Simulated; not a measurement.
# Ta10TeSe19: gaps at several levels of theory

Aim: the gap, band edges and levels at named points of Ta10TeSe19.

Computed with an electronic-structure code (DFT PBE+D3(BJ), scalar-relativistic, plane waves, PAW, unless a step's input says otherwise).

That is the level of the relaxation; later steps name their own.

### 1 The starting structure

The structure is triclinic, space group P1 (No. 1). The conventional cell has a = 8.601 Å, b = 9.213 Å, c = 9.911 Å, α = 93.81°, β = 99.01°, γ = 112.49°. Ta (site symmetry 1) has 6 Se at 2.61 Å as nearest neighbours. Ta (site symmetry 1) has 1 Te at 2.61 Å and 5 Se at 2.61 Å as nearest neighbours. Ta (site symmetry 1) is surrounded by 5 Se at 2.61 Å and 1 Te at 2.61 Å. Only part of the 30 independent sites is listed.

Structure file:

```
Ta Te Se
1.0
     1.74102   -5.02589    6.75913
    -8.70510    3.01554    0.00000
    -1.74102   -7.03625   -6.75913
Ta Te Se
10 1 19
Direct
  0.90012 0.60004 0.89993
  0.70012 0.80004 0.69993
  0.80012 0.20004 0.79993
  0.60012 0.40004 0.59993
  0.40012 0.60004 0.39993
  0.20012 0.80004 0.19993
  0.50012 0.00004 0.49993
  0.30012 0.20004 0.29993
  0.10012 0.40004 0.09993
  0.00012 0.00004 0.99993
  0.37711 0.75067 0.62378
  0.17711 0.95067 0.42378
  0.27711 0.35067 0.52378
  0.07711 0.55067 0.32378
  0.87711 0.75067 0.12378
  0.67711 0.95067 0.92378
  0.97711 0.15067 0.22378
  0.77711 0.35067 0.02378
  0.57711 0.55067 0.82378
  0.47711 0.15067 0.72378
  0.69007 0.84950 0.44259
  0.49007 0.04950 0.24259
  0.59007 0.44950 0.34259
  0.39007 0.64950 0.14259
  0.19007 0.84950 0.94259
  0.99007 0.04950 0.74259
  0.29007 0.24950 0.04259
  0.09007 0.44950 0.84259
  0.89007 0.64950 0.64259
  0.79007 0.24950 0.54259
```

### 2 A first look at the start

input.yaml

```yaml
crystal:
  lattice:
    - [1.74102092, -5.02589449, 6.75913296]
    - [-8.70510461, 3.01553669, 0.0]
    - [-1.74102092, -7.03625228, -6.75913296]
  atoms:
    - { symbol: Ta, position: [0.90011793, 0.60003724, 0.89993172] }
    - { symbol: Ta, position: [0.70011793, 0.80003724, 0.69993172] }
    - { symbol: Ta, position: [0.80011793, 0.20003724, 0.79993172] }
    - { symbol: Ta, position: [0.60011793, 0.40003724, 0.59993172] }
    - { symbol: Ta, position: [0.40011793, 0.60003724, 0.39993172] }
    - { symbol: Ta, position: [0.20011793, 0.80003724, 0.19993172] }
    - { symbol: Ta, position: [0.50011793, 3.724e-05, 0.49993172] }
    - { symbol: Ta, position: [0.30011793, 0.20003724, 0.29993172] }
    - { symbol: Ta, position: [0.10011793, 0.40003724, 0.09993172] }
    - { symbol: Ta, position: [0.00011793, 3.724e-05, 0.99993172] }
    - { symbol: Te, position: [0.37710708, 0.75066539, 0.62378011] }
    - { symbol: Se, position: [0.17710708, 0.95066539, 0.42378011] }
    - { symbol: Se, position: [0.27710708, 0.35066539, 0.52378011] }
    - { symbol: Se, position: [0.07710708, 0.55066539, 0.32378011] }
    - { symbol: Se, position: [0.87710708, 0.75066539, 0.12378011] }
    - { symbol: Se, position: [0.67710708, 0.95066539, 0.92378011] }
    - { symbol: Se, position: [0.97710708, 0.15066539, 0.22378011] }
    - { symbol: Se, position: [0.77710708, 0.35066539, 0.02378011] }
    - { symbol: Se, position: [0.57710708, 0.55066539, 0.82378011] }
    - { symbol: Se, position: [0.47710708, 0.15066539, 0.72378011] }
    - { symbol: Se, position: [0.69007499, 0.84949736, 0.44258817] }
    - { symbol: Se, position: [0.49007499, 0.04949736, 0.24258817] }
    - { symbol: Se, position: [0.59007499, 0.44949736, 0.34258817] }
    - { symbol: Se, position: [0.39007499, 0.64949736, 0.14258817] }
    - { symbol: Se, position: [0.19007499, 0.84949736, 0.94258817] }
    - { symbol: Se, position: [0.99007499, 0.04949736, 0.74258817] }
    - { symbol: Se, position: [0.29007499, 0.24949736, 0.04258817] }
    - { symbol: Se, position: [0.09007499, 0.44949736, 0.84258817] }
    - { symbol: Se, position: [0.89007499, 0.64949736, 0.64258817] }
    - { symbol: Se, position: [0.79007499, 0.24949736, 0.54258817] }
basis:
  ecutwfc: 420
kpoints:
  mp_grid: { grid: [4, 2, 2] }
hamiltonian:
  xc: pbe
  dispersion: d3bj
scf:
  occupations: { method: gaussian, width: 0.1 }
output:
  forces: true
  stress: true
  eigenvalues: true
```

On the command line:

```console
> dft run input.yaml --threads 8 --pin off --max-ram 22528MiB --backend cpu --events-out ev --progress --plain --runs-dir out
```

Standard output:

```text
[... 36 lines left out ...]
SCF 1 converged in 8 iterations: F = -210250.868847 eV  dr2 = 8.16e-8
SCF converged after 8 iterations
Free energy (F): -210250.868847 eV
Harris-Foulkes:  -210250.868847 eV  (|F-HF|=6.04e-8)
Internal energy: -210250.760300 eV  (E = F + TS)
E sigma→0 (E₀):  -210250.814573 eV
Entropy (-TS):   -0.108547 eV (-3.618 meV/atom)
Fermi energy:    10.145782 eV
--- Per-component energies (eV) ---
  E_band       = -9044.976437
  E_kinetic    = 6094.793291
  E_local      = -59277.662470  (includes V_loc(G=0)·N_el)
  E_nonlocal   = -11487.578284
  E_hartree    = 28495.597882
  E_xc         = -4293.812292
  E_vxc        = -4016.575796  (∫ρ·V_xc dr)
  E_paw        = -124942.100273  (= ΣΔE_a)
  E_vpaw       = 2650.863246  (= ΣTr[D̂ρ^β])
  E_aug_tail   = -0.009575  (compensation charges beyond the density's cutoff)
  E_ewald      = -44827.506608
  E_disp       = -12.481973  (pairwise vdW)
  E_smearing   = -0.108547  (= −TS)
  E_closure    = 0.000000  (closes the sum)
  Σ components = -210250.868847   (vs F -210250.868847, Δ=0.00e0)
--- Forces (eV/Å), atoms counted from 1 ---
  atom   1  Ta    -0.02933982    -0.01809586     0.01001158
  atom   2  Ta    -0.05483928    -1.28948264     1.19666994
  atom   3  Ta     0.02456565     0.02756136     0.03697792
  atom   4  Ta    -0.07431220    -0.00805157     0.04838705
  atom   5  Ta     1.03988193     0.62254303     1.19774685
  atom   6  Ta    -0.03062530    -0.08563081     0.03020132
  atom   7  Ta    -1.10363849     0.61010288     1.20356458
  atom   8  Ta    -0.05428641    -0.01743468     0.01918795
  atom   9  Ta    -0.03273468    -0.01201175     0.01698945
  atom  10  Ta    -0.07506408    -0.02486950     0.01837542
  atom  11  Te     0.02076709     0.01173647    -3.79218951
  atom  12  Se    -0.02744836     0.12192438    -0.03692528
  atom  13  Se     0.13958031    -0.00794356    -0.04625233
  atom  14  Se     0.06360774     0.12299933    -0.03691489
  atom  15  Se     0.01805112     0.00472377    -0.00888568
  atom  16  Se    -0.04525853    -0.07447451    -0.03800159
  atom  17  Se     0.02549105     0.01810629    -0.01179615
  atom  18  Se     0.01839422     0.01699287    -0.00957132
  atom  19  Se     0.08887957    -0.08152011    -0.03985073
  atom  20  Se    -0.10933504    -0.00206431    -0.05335930
  atom  21  Se     0.02245390     0.00501665     0.16339483
  atom  22  Se     0.03267813     0.06628450     0.02339128
  atom  23  Se     0.06716550    -0.03590468     0.02622665
  atom  24  Se     0.00633454     0.06434066     0.02584169
  atom  25  Se     0.01805802     0.00900118    -0.00787458
  atom  26  Se    -0.03402250    -0.01189399     0.02464135
  atom  27  Se     0.02686138     0.01035130    -0.00584946
  atom  28  Se     0.01400191     0.00444316    -0.00782029
  atom  29  Se     0.07890096    -0.01033970     0.02519154
  atom  30  Se    -0.03478156    -0.03645429     0.02847672
  max |Σ_I F_I| component: 4.41e-5 eV/Å
--- Stress (GPa, compression-positive) ---
       -2.351422       0.039895       0.002271
        0.039895      -2.006448      -0.023123
        0.002271      -0.023123      -0.792741
  P = ⅓ Tr σ = -1.7169 GPa (-17.169 kbar)
--- Band table (eV; the first three rows and the last of 12) ---
  k-point 0: bands = ["-58.0020", "-57.9988", "-57.9927", "-57.9832", "-57.9813", "-57.9789", "-57.9708", "-57.8381", "-57.8357", "-57.8343", "-37.0319", "-37.0315", "-37.0294", "-37.0287", "-37.0277", "-37.0275", "-37.0274", "-37.0270", "-37.0258", "-37.0249", "-37.0238", "-37.0229", "-37.0221", "-37.0215", "-37.0212", "-37.0210", "-37.0166", "-37.0161", "-37.0120", "-37.0116", "-37.0105", "-37.0083", "-37.0075", "-37.0074", "-37.0073", "-37.0068", "-37.0067", "-37.0066", "-37.0062", "-37.0053", "-37.0045", "-37.0044", "-37.0041", "-37.0030", "-37.0026", "-37.0025", "-37.0022", "-37.0015", "-37.0008", "-36.9984", "-36.9981", "-36.9971", "-36.9969", "-36.9968", "-36.9966", "-36.9962", "-36.9958", "-36.9954", "-36.9951", "-36.9950", "-36.9947", "-36.9946", "-36.9945", "-36.9942", "-36.9942", "-36.9926", "-36.9926", "-36.9923", "-36.9921", "-36.9918", "-36.9907", "-36.9891", "-36.9885", "-36.9884", "-36.9874", "-36.9874", "-36.9872", "-36.9869", "-36.9859", "-36.9853", "-36.9849", "-36.9812", "-36.9782", "-36.9773", "-36.9772", "-36.9765", "-36.9763", "-36.9762", "-36.9758", "-36.9752", "-36.9750", "-36.9749", "-36.9741", "-36.9735", "-36.9687", "-36.9677", "-36.9662", "-36.9659", "-36.9657", "-36.9651", "-36.9641", "-36.9635", "-36.9632", "-36.9571", "-36.9539", "-26.1482", "-26.1467", "-26.0850", "-26.0838", "-26.0583", "-24.5931", "-24.5695", "-24.5611", "-24.5557", "-24.5417", "-24.5374", "-24.5143", "-24.5007", "-24.4900", "-24.4750", "-24.4702", "-24.4665", "-24.4546", "-24.4545", "-24.4469", "-24.4406", "-24.4379", "-24.4357", "-24.4326", "-24.4304", "-24.4278", "-24.4238", "-24.3783", "-24.3700", "-24.3531", "-24.3298", "-24.3281", "-24.3184", "-24.2965", "-24.2931", "-3.8898", "-3.0648", "-3.0230", "-2.7336", "-2.6999", "-2.6103", "-2.5767", "-2.5179", "-2.3960", "-2.3784", "-2.3243", "-2.2298", "-2.2181", "-2.2051", "-2.1716", "-2.1482", "-2.0357", "-1.9711", "-1.9389", "-0.8668", "4.3487", "4.5384", "5.0180", "5.0648", "5.2924", "5.3302", "5.5698", "5.5928", "5.7159", "5.7354", "5.8371", "5.8509", "5.9005", "6.0463", "6.0609", "6.2203", "6.2222", "6.2446", "6.2751", "6.4429", "6.5264", "6.5326", "6.5815", "6.5910", "6.6032", "6.6337", "7.0732", "7.0741", "7.4043", "7.4349", "7.5119", "7.5356", "7.5381", "7.5506", "7.5589", "7.5873", "7.6118", "7.8201", "7.8488", "8.1027", "8.1364", "8.1944", "8.1972", "8.4356", "8.4806", "8.5203", "8.5744", "8.6235", "8.6458", "8.6940", "8.7178", "8.8514", "8.9788", "8.9995", "9.0495", "9.1286", "9.2134", "9.2365", "9.3027", "9.6829", "9.7637", "9.9402", "9.9692", "10.0816", "10.0926", "10.1158", "10.1347", "10.4192", "10.4457", "10.5542", "12.5415", "12.5626", "12.6961", "12.7006", "12.7490", "12.7556", "12.9741", "12.9786", "13.0637", "13.0943", "13.2048", "13.2356", "13.2440", "13.2650", "13.2691", "13.3963", "13.4083", "13.4530", "13.4785", "13.4974", "13.5414", "13.5932", "13.6168", "13.6703", "13.7067", "13.7186", "13.7509", "13.7865", "14.0116", "14.0168", "14.1514", "14.2544", "14.6036", "14.6848", "14.8179", "14.8693", "14.8828", "14.9108", "14.9478", "14.9553"]
[... 3 lines left out ...]
```

Wall time 37 s (8 threads of Arm Neoverse V1, shared host); peak memory 5.7 GiB.

Read-out: pressure -1.7 GPa, largest force 3.79 eV/Å, gap on this mesh none (metal). With stress or forces this large, a rough relaxation on a coarse mesh goes ahead of the careful one.

(Continued in part 2 of 4.)
